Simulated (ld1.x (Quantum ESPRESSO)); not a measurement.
# F: a PAW potential and its near relatives, part 2 of 2

One potential is built and tested. Then a few of its settings are changed, to learn what that costs or gains.

ld1.x (Quantum ESPRESSO) 7.5; first potential PBE, scalar-relativistic. The steps go on from the part before.

### 6 Now with reference 2s2 2p3; waves 2s (bound): rcut 0.60, rcutus 0.65 bohr; 2s channel at 2.05 Ry …

In full, the change is: reference 2s2 2p3; waves 2s (bound): rcut 0.60, rcutus 0.65 bohr; 2s channel at 2.05 Ry: rcut 0.60, rcutus 0.65 bohr (dropped: 3d channel at 1.3 Ry).

F.in

```
 &input
   title='F', zed=9., rel=1, dft='PBE', iswitch=3,
   config='[He] 2s2 2p3 3d-2',
   nld=3, rlderiv=2.25, eminld=-7.0, emaxld=5.0, deld=0.02
 /
 &inputp
   pseudotype=3, lpaw=.true., tm=.true., lloc=-2, rcloc=1.75,
   nlcc=.true., rcore=0.35,
   which_augfun='PSQ', rmatch_augfun=0.50,
   file_pseudopw='F.UPF', file_wfcaegen='ae.wfc', file_wfcncgen='nc.wfc', file_beta='beta', file_chi='chi', file_wfcusgen='us.wfc'
 /
5
2S  1  0   2.00   0.00  0.60  0.65  0.0
2S  1  0   0.00   2.05  0.60  0.65  0.0
2P  2  1   3.00   0.00  1.95  2.05  0.0
2P  2  1   0.00   0.10  1.95  2.05  0.0
3D  3  2  -2.00   0.05  1.35  1.80  0.0
 &test
   configts(1)='2s2 2p3'
 /
```

Launch:

```bash
$ ld1.x < F.in > F.out
```

The output, F.out (without the banner and most projector matrices):

```text
     Program LD1 v.7.5

     !!!!!!!!!!!!!!!!!!! WARNING !!!!!!!!!!!!!!!!!!!!!!!
     Message from routine ld1_readin:
     US requires at least two energies per channel 3D
     !!!!!!!!!!!!!!!!!!!!!!!!!!!!!!!!!!!!!!!!!!!!!!!!!!!
     --------------------------- All-electron run ----------------------------

     F
     scalar relativistic calculation

     atomic number is  9.00
     dft =PBE   lsd =0 sic =0 latt =0  beta=0.20 tr2=1.0E-14
     Exchange-correlation= PBE
                           (   1   4   3   4   0   0   0)
     mesh =1105 r(mesh) =  99.76081 a.u. xmin = -7.00 dx = 0.01250
     1 Ry =  13.60569312 eV, c = 137.03599908

     n l     nl                  e(Ry)          e(Ha)          e(eV)
     1 0     1S 1( 2.00)       -52.2029       -26.1015      -710.2567
     2 0     2S 1( 2.00)        -4.9973        -2.4987       -67.9919
     2 1     2P 1( 3.00)        -3.6017        -1.8008       -49.0033

     final scf error:  5.9E-15 reached in  15 iterations

     Etot =    -195.242940 Ry,     -97.621470 Ha,   -2656.415526 eV

     Ekin =     195.202557 Ry,      97.601278 Ha,    2655.866083 eV
     Encl =    -447.458701 Ry,    -223.729351 Ha,   -6087.985775 eV
     Eh   =      75.184471 Ry,      37.592236 Ha,    1022.936845 eV
     Exc  =     -18.171267 Ry,      -9.085633 Ha,    -247.232679 eV

     normalization and overlap integrals

     s(1S/1S) =  1.000000  <r> =   0.1762  <r2> =    0.0419  r(max) =   0.1139
     s(2S/2S) =  1.000000  <r> =   0.9180  <r2> =    1.0055  r(max) =   0.7336
     s(2P/2P) =  1.000000  <r> =   0.8963  <r2> =    1.0103  r(max) =   0.6556

     ------------------------ End of All-electron run ------------------------

     --------------------- Generating PAW atomic setup --------------------

      Generating local potential from pseudized AE potential:
      Matching radius rcloc =   1.7500
      Enforcing V''(0)=0 (lloc=-2)

      Local pseudo, rcloc= 1.738 Estimated cut-off energy=    10.19 Ry

      Computing core charge for nlcc:

       r > 0.35 : true rho core
       r < 0.35 : rho core = a sin(br)/r    a=   8.99  b=   7.49

      Integrated core pseudo-charge :   0.58
      Wfc-us  2S rcutus= 0.656  Estimated cut-off energy=   100.38 Ry
      Wfc-us  2S rcutus= 0.656  Estimated cut-off energy=   112.20 Ry
      Wfc-us  2P rcutus= 2.070  Estimated cut-off energy=    20.03 Ry
      Wfc-us  2P rcutus= 2.070  Estimated cut-off energy=    17.35 Ry
      Wfc-us  3D rcutus= 1.782  Estimated cut-off energy=    34.20 Ry

     Required augmentation: PSQ   radius:    0.500000

     Q pseudized with Bessel functions
     Expected ecutrho=    1372.4874 due to l1=  2   l2=  2

     Estimated PAW energy =  -54.833328 Ryd

     The PAW screened D coefficients
    -2.73724    -1.63218     0.00000     0.00000     0.00000
    -1.63218    -1.40713     0.00000     0.00000     0.00000
     0.00000     0.00000    -3.39409    -0.46983     0.00000
     0.00000     0.00000    -0.46983     0.27540     0.00000
     0.00000     0.00000     0.00000     0.00000    -0.14286

     The PAW descreened D coefficients (US)
    -2.72662    -1.64963     0.00000     0.00000     0.00000
    -1.64963    -1.45614     0.00000     0.00000     0.00000
     0.00000     0.00000    -0.00753     0.80312     0.00000
     0.00000     0.00000     0.80312     0.53758     0.00000
     0.00000     0.00000     0.00000     0.00000    -0.11879

     ------------------- End of pseudopotential generation -------------------

     [... the all-electron block is printed once more ...]


     Computing logarithmic derivative in   2.24576
     Computing logarithmic derivative in   2.24576
     Computing the partial wave expansion
     R is outside the sphere for l=    0 j= 0.00
     R is outside the sphere for l=    0 j= 0.00
     R is outside the sphere for l=    1 j= 0.00
     R is outside the sphere for l=    1 j= 0.00
     R is outside the sphere for l=    2 j= 0.00

     ---------------------- Testing the pseudopotential ----------------------

     F
     scalar relativistic calculation

     atomic number is  9.00   valence charge is  7.00
     dft = SLA  PW   PBX  PBC   lsd =0 sic =0 latt =0  beta=0.20 tr2=1.0E-14
     mesh =1105 r(mesh) =  99.76081 xmin = -7.00 dx = 0.01250

     n l     nl             e AE (Ry)        e PS (Ry)    De AE-PS (Ry)
     1 0     2S   1( 2.00)       -4.99731       -4.99731       -0.00000
     2 1     2P   1( 3.00)       -3.60167       -3.60167       -0.00000

     eps = 7.3E-15  iter =  3

     Etot =    -195.242940 Ry,     -97.621470 Ha,   -2656.415526 eV
     Etotps =   -54.833325 Ry,     -27.416663 Ha,    -746.045396 eV

     Ekin =      46.170301 Ry,      23.085151 Ha,     628.178954 eV
     Encl =    -108.041766 Ry,     -54.020883 Ha,   -1469.983112 eV
     Ehrt =      25.209409 Ry,      12.604705 Ha,     342.991487 eV
     Ecxc =     -18.171270 Ry,      -9.085635 Ha,    -247.232724 eV
     (Ecc =      -1.290016 Ry,      -0.645008 Ha,     -17.551565 eV)

     ---------------------- End of pseudopotential test ----------------------
```

It took 6.8 s on 1 thread, shared host. (Generation and the later configuration tests together.)

The test run was repeated on this file; only its results are given.

F.test.in

```
 &input
   title='F', zed=9., rel=1, dft='PBE', iswitch=2,
   config='[He] 2s2 2p3 3d-2'
 /
 &test
   file_pseudo='F.UPF', nconf=8,
   configts(1)='2s2 2p3',
   configts(2)='2s2 2p5',
   configts(3)='2s2 2p4',
   configts(4)='2s2 2p2',
   configts(5)='2s1 2p6',
   configts(6)='2s2 2p5.3',
   configts(7)='2s2 2p1',
   configts(8)='2s1 2p5'
 /
```

Excitation and ionisation energies from 2s2 2p3, with the error of the potential. A star marks tests that logged a warning. The frozen-core shift comes from a second all-electron run, not shown, with the core orbitals held at their reference shape; it is that run's ΔE less the relaxed one.

| valence configuration | charge | ΔE all-electron (eV) | error AE − PS (meV) | frozen-core shift (meV) |
| --- | --- | --- | --- | --- |
| 2s2 2p5 | 0 | -57.775 | -21 | +0.8 |
| 2s2 2p4 * | +1 | -38.385 | -21 | +0.4 |
| 2s2 2p2 | +3 | 60.638 | -60 | +1.4 |
| 2s1 2p6 | 0 | -38.961 | -34 | +0.9 |
| 2s2 2p5.3 | -0.3 | -60.445 | -15 | +0.8 |
| 2s2 2p1 | +4 | 146.440 | -185 | +9.1 |
| 2s1 2p5 | +1 | -19.282 | -36 | +0.7 |

With this change the loose cutoff goes from 35 Ry to 80 Ry, the largest error in the tests that it solved is -185 meV (2s2 2p1) and there is no bound ghost.

### 7 Results

What follows sums up all 2 parts.

Cutoffs, loose and tight: the cutoffs (Ry, on a coarse ladder) from which the occupation-weighted sum of valence levels, in a spherical-Bessel basis at the reference potential, stays within 10 and 1 mRy of its value at 400 Ry; empty and scattering waves don't count. The number of plane waves in a given cell goes as the cutoff to the power 3/2; it is given for the loose cutoff, relative to the first potential. Test errors are all-electron less pseudo; runs with another core, reference, functional or relativity have tests of their own. The phase difference is the largest within 1 Ry of zero, over the channels with partial waves.

```tsv
change	outcome	cutoff, loose	cutoff, tight	plane waves, relative	bound ghosts	largest test error (meV)	phase difference near zero (rad)	lowest overlap eigenvalue (Bessel basis)
first potential	generated	35 Ry	55 Ry	1.00	none	-309 (2 tests unsolved)	0.000	0.184
reference 2s2 2p3; waves 2s (bound): rcut 0.60, rcutus 0.65 bohr; 2s channel at 2.05 Ry: rcut 0.60, rcutus 0.65 bohr (dropped: 3d channel at 1.3 Ry)	generated	80 Ry	140 Ry	3.46	none	-185	0.011	0.709
```

The softest is the first potential, at 35 Ry; the highest cutoff read, 80 Ry, costs 3.5 times the plane waves.

The first potential by itself. By total energies transferability is fair for so large an energy: the largest error is 309 meV on 118.4 eV, for 2s2 2p2. That test lies far up in energy; among those under 40 eV, nearer to bonding, the largest error is 26 meV. Of the tests 2 gave no usable energy difference, which is a warning in itself. By its cutoff, 35 Ry for the looser tolerance, it is soft on the atom at that tolerance. The slowest occupied level is 2s: taken alone it needs 50 Ry to come within 1 mRy, against 18 Ry for 2p.
